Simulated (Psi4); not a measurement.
# M06-2X/def2-SVP run of Si2H4ClF (SMILES F[SiH]([SiH3])Cl)

What is the vertical singlet–triplet gap of Si2H4ClF at M06-2X/def2-SVP? 

Program for the calculation: Psi4 1.11.

1 further run of the same task is left out (set aside as unsound or not needed).

### 1 Starting point

Si2H4ClF: 8 atoms, total charge 0, spin state singlet. As SMILES, `F[SiH]([SiH3])Cl`. Geometry: relaxed at PBE0-D4/def2-TZVP.

Bond lengths: F1–Si2 1.597 Å, Si2–Si3 2.339 Å, Si2–Cl4 2.049 Å, Si2–H5 1.481 Å, Si3–H6 1.487 Å, Si3–H7 1.486 Å, Si3–H8 1.485 Å. Some angles: F1–Si2–Si3 109.8°, F1–Si2–Cl4 107.9°, Si3–Si2–Cl4 109.0°, F1–Si2–H5 107.2°, Si3–Si2–H5 115.4°, Cl4–Si2–H5 107.3°, Si2–Si3–H6 110.0°, Si2–Si3–H7 108.3°, Si2–Si3–H8 109.2°, H6–Si3–H7 109.5°.

### 2 Energy and gradient at M06-2X/def2-SVP

run.py reads:

```python
import psi4

psi4.set_memory('1600 MB')
psi4.set_num_threads(1)
psi4.core.set_output_file('clfh4si2.out', False)

geom = psi4.geometry("""
0 1
F
Si 1 1.597009
Si 2 2.338917 1 109.84143
Cl 2 2.048743 1 107.90538 3 118.69745
H 2 1.481364 1 107.16542 4 115.25127
H 3 1.48651 2 110.04862 5 60.51712
H 3 1.485918 6 109.49091 2 118.94799
H 3 1.484997 7 109.86345 6 -120.78484
units angstrom
symmetry c1
""")

psi4.set_options({
    'basis': 'def2-SVP',
    'puream': True,
    'e_convergence': 1e-09,
    'd_convergence': 1e-08,
    'scf_type': 'pk',
    'dft_radial_points': 99,
    'dft_spherical_points': 590,
})

result, w = psi4.gradient('m06-2x', return_wfn=True)
psi4.oeprop(w, 'LOWDIN_CHARGES', 'DIPOLE', 'WIBERG_LOWDIN_INDICES')
print('gradient / Eh bohr^-1')
print(result.np.round(6))
print(f'energy = {w.energy():.10f} Eh')
```

Run with:

```console
$ python run.py
```

clfh4si2.out:

```text
[...]
  Running in c1 symmetry.
[...]
  Nuclear repulsion =  276.205007975805472
[...]
  Multiplicity = 1
[...]
  Nalpha       = 29
  Nbeta        = 29
[...]
    Number of basis functions: 88
[...]
   @RKS iter   1: -1140.98917216147515   -4.21340e-01   3.75947e-03 DIIS/ADIIS
[...]
   @RKS iter  10: -1141.03492212808283   -1.40972e-11   8.24101e-09 DIIS
[...]
    Orbital Energies [Eh]
    ---------------------
    Doubly Occupied:
       1A   -102.636755     2A    -67.089821     3A    -67.018615
       4A    -25.249764     5A     -9.808361     6A     -7.533605
       7A     -7.529563     8A     -7.529285     9A     -5.625452
      10A     -5.564660    11A     -3.939437    12A     -3.937770
      13A     -3.935569    14A     -3.876646    15A     -3.876263
      16A     -3.876209    17A     -1.314626    18A     -0.929503
      19A     -0.662751    20A     -0.616160    21A     -0.552535
      22A     -0.547772    23A     -0.526063    24A     -0.448039
      25A     -0.427025    26A     -0.421211    27A     -0.413574
      28A     -0.399085    29A     -0.348171
[...]
  @RKS Final Energy: -1141.03492212808283
   => Energetics <=
    Nuclear Repulsion Energy =            276.2050079758054721
    One-Electron Energy =               -2129.5966256348983734
    Two-Electron Energy =                 751.3019653254062860
    DFT Exchange-Correlation Energy =     -38.9452697943963599
    Empirical Dispersion Energy =           0.0000000000000000
    VV10 Nonlocal Energy =                  0.0000000000000000
    Total Energy =                      -1141.0349221280828260
[...]
  -Total Gradient:
     Atom            X                  Y                   Z
    ------   -----------------  -----------------  -----------------
       1       -0.000460142321     0.000477033614     0.016819998912
       2        0.006118269391     0.000394740511    -0.015402496609
       3       -0.000114408162    -0.000337477227     0.000294593259
       4       -0.004836758759    -0.001482510028    -0.001599237910
       5       -0.000277670775     0.001036304758    -0.000029329731
       6       -0.000000917504     0.000018913661     0.000023488475
       7       -0.000101588877    -0.000075281059    -0.000175767227
       8       -0.000166241010    -0.000093570432     0.000054215687
[...]
 Multipole Moments:
 ------------------------------------------------------------------------------------
     Multipole            Electronic (a.u.)      Nuclear  (a.u.)        Total (a.u.)
 ------------------------------------------------------------------------------------
 L = 1.  Multiply by 2.5417464519 to convert [e a0] to [Debye]
 Dipole X            :          3.2321526           -3.6284265           -0.3962740
 Dipole Y            :          6.6081227           -6.9835394           -0.3754167
 Dipole Z            :         -3.4030942            3.7860362            0.3829420
 Magnitude           :                                                    0.6667948
[...]
```

Standard output:

```text
gradient / Eh bohr^-1
[[-4.6000e-04  4.7700e-04  1.6820e-02]
 [ 6.1180e-03  3.9500e-04 -1.5402e-02]
 [-1.1400e-04 -3.3700e-04  2.9500e-04]
 [-4.8370e-03 -1.4830e-03 -1.5990e-03]
 [-2.7800e-04  1.0360e-03 -2.9000e-05]
 [-1.0000e-06  1.9000e-05  2.3000e-05]
 [-1.0200e-04 -7.5000e-05 -1.7600e-04]
 [-1.6600e-04 -9.4000e-05  5.4000e-05]]
energy = -1141.0349221281 Eh
```

Run time: 27 s. Hardware: 1 thread of AMD EPYC 9R45 (Zen 5), shared host; peak memory 1 GiB.

### 3 The triplet: a single-point energy at UM06-2X/def2-SVP

job.dat reads:

```
memory 1600 mb

molecule molecule1 {
  0 3
  F     -1.329000     1.796800     0.161200
  Si    -0.382900     0.812800    -0.667700
  Si     0.539000    -0.793000     0.761300
  Cl    -1.534100    -0.130100    -2.075900
  H      0.596600     1.655400    -1.392300
  H      1.355700    -0.131100     1.812300
  H      1.403500    -1.693800    -0.044400
  H     -0.556600    -1.574100     1.389600
  units angstrom
  symmetry c1
  no_reorient
  no_com
}

set basis def2-SVP
set reference uks
set puream true
set e_convergence 1e-09
set d_convergence 1e-08
set scf_type pk
set dft_radial_points 99
set dft_spherical_points 590
set maxiter 100

e, wfn = energy('m06-2x', return_wfn=True)
```

Run with:

```console
$ psi4 -n 1 job.dat job.out
```

job.out:

```text
[...]
  Running in c1 symmetry.
[...]
  Nuclear repulsion =  276.204993495700592
[...]
  Multiplicity = 3
[...]
  Nalpha       = 30
  Nbeta        = 28
[...]
    Number of basis functions: 88
[...]
   @UKS iter   1: -1140.74103367398470   -1.73202e-01   3.89628e-03 DIIS/ADIIS
[...]
   @UKS iter  22: -1140.80391006345872   -1.40972e-11   9.08086e-09 DIIS
[...]
   @S^2 Observed:                2.003070792E+00
[...]
    Orbital Energies [Eh]
    ---------------------
    Alpha Occupied:
       1A   -102.655383     2A    -67.108418     3A    -67.061160
       4A    -25.249423     5A     -9.825615     6A     -7.551730
       7A     -7.548367     8A     -7.546205     9A     -5.639335
      10A     -5.600083    11A     -3.955488    12A     -3.952753
      13A     -3.951065    14A     -3.917494    15A     -3.911060
      16A     -3.910091    17A     -1.316152    18A     -0.945685
      19A     -0.686111    20A     -0.628539    21A     -0.559496
      22A     -0.550405    23A     -0.537684    24A     -0.465541
      25A     -0.442345    26A     -0.439085    27A     -0.434616
      28A     -0.413481    29A     -0.384541    30A     -0.120623
    Alpha Virtual:
[...]
  @UKS Final Energy: -1140.80391006345872
   => Energetics <=
    Nuclear Repulsion Energy =            276.2049934957005917
    One-Electron Energy =               -2128.5632411920141749
    Two-Electron Energy =                 750.4724377108545923
    DFT Exchange-Correlation Energy =     -38.9181000779996751
    Empirical Dispersion Energy =           0.0000000000000000
    VV10 Nonlocal Energy =                  0.0000000000000000
    Total Energy =                      -1140.8039100634587157
[...]
 Multipole Moments:
 ------------------------------------------------------------------------------------
     Multipole            Electronic (a.u.)      Nuclear  (a.u.)        Total (a.u.)
 ------------------------------------------------------------------------------------
 L = 1.  Multiply by 2.5417464519 to convert [e a0] to [Debye]
 Dipole X            :         63.0228775          -62.4669758            0.5559017
 Dipole Y            :        -23.9640965           23.6085375           -0.3555590
 Dipole Z            :         58.2077175          -58.1353456            0.0723719
 Magnitude           :                                                    0.6638423
[...]
```

It took 74 s on 1 thread of AMD EPYC 9R45 (Zen 5), shared host; peak memory 1 GiB.

### 4 Results

At M06-2X/def2-SVP:

| quantity | value |
| --- | --- |
| singlet: total energy | -1141.03492 Eh |
| singlet: dipole moment | 1.69 D |
| singlet: HOMO energy | -9.47 eV |
| singlet: LUMO energy | 0.57 eV |
| singlet: HOMO–LUMO gap | 10.05 eV |
| singlet: largest force on an atom | 0.866 eV/Å |
| triplet: total energy | -1140.80391 Eh |
| triplet: dipole moment | 1.69 D |
| triplet: HOMO energy (highest over α and β) | -3.28 eV |
| triplet: ⟨S²⟩ | 2.003 |
| vertical energy of the triplet above the singlet | 6.286 eV |

**Reading.** At this shape the triplet lies 6.29 eV (607 kJ/mol) above the singlet. The largest force (singlet) is 0.87 eV/Å: the shape isn't a stationary point for this species at this level.
